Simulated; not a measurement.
# A bilayer of two BiTeBr sheets, the upper one turned upside down (mirrored in its plane): two sheets slid over each other

Program: an electronic-structure code. Level of theory: DFT PBE+D3(BJ), scalar-relativistic, plane waves, PAW. These are calculated values, not measurements.

## (1) The structure to begin with

The structure is trigonal, space group P3m1 (No. 156). The conventional cell has a = 4.275 Å, b = 4.275 Å, c = 6.486 Å, α = 90.00°, β = 90.00°, γ = 120.00°. Bi (site symmetry 3m) is surrounded by 3 Te at 3.03 Å and 3 Br at 3.11 Å. Around Te (site symmetry 3m) lie 3 Bi at 3.03 Å. Around Br (site symmetry 3m) lie 3 Bi at 3.11 Å.

Structure file:

```
Bi Te Br
1.0
     4.27493    0.00000    0.00000
    -2.13747    3.70220    0.00000
     0.00000    0.00000    6.48585
Bi Te Br
1 1 1
Direct
  0.00000 0.00000 0.00695
  0.33333 0.66667 0.27695
  0.66667 0.33333 0.71610
```

It goes back to a database entry, which need not be the stable form.

It is the result of an earlier relaxation at this level (volume 34.22 Å³/atom; gap on the mesh: 1.11 eV).

## (4) Setting up the map

Atoms count from 1 in the order of the input.

The upper layer of a bilayer is slid over the lower one; relaxed at each slide: nothing; the origin of the map has Te6 above Te3; the distance between the facing planes is held at 3.73 Å.

- slide of the upper layer along the first cell vector, from Te6 above Te3: 9 values from 0.000 to 0.889, periodic
- slide of the upper layer along the second cell vector, from Te6 above Te3: 9 values from 0.000 to 0.889, periodic

Nothing else is relaxed. Points are written as (first, second).

The two vectors of the plane (Å): (4.272, 0.000, 0.000); (-2.136, 3.700, 0.000).

(The set-up runs are not shown.)

## (5) Grid point (2/9, 4/9) of the map's two axes

File input.yaml:

```yaml
crystal:
  lattice:
    - [4.2723400072, 0.0, 0.0]
    - [-2.1361700036, 3.6999549799, 0.0]
    - [0.0, 0.0, 24.7172366397]
  atoms:
    - { symbol: Br, position: [0.6666666667, 0.3333333333, 0.1820591867] }
    - { symbol: Bi, position: [0.0, 0.0, 0.2563486808] }
    - { symbol: Te, position: [0.3333333333, 0.6666666667, 0.3280552126] }
    - { symbol: Br, position: [0.8888888889, 0.7777777778, 0.6249580754] }
    - { symbol: Bi, position: [0.2222222222, 0.4444444444, 0.5506685813] }
    - { symbol: Te, position: [0.5555555556, 1.1111111111, 0.4789620495] }
basis:
  ecutwfc: 420
kpoints:
  mp_grid: { grid: [6, 6, 1] }
hamiltonian:
  xc: pbe
  dispersion: d3bj
scf:
  occupations: { method: gaussian, width: 0.05 }
output:
  forces: true
  eigenvalues: true
efield:
  axis: 3
  dipole_correction: true
  ramp_width: 0.04
```

Launch:

```sh
$ dft run input.yaml --threads 1 --pin off --max-ram 3072MiB --backend cpu --events-out ev --progress --plain --runs-dir out
```

Q: Estimate wall time and peak memory on 1 thread of Intel Xeon 6975P-C (Granite Rapids), shared host.

About 12 s, with a peak of 0.66 GiB.
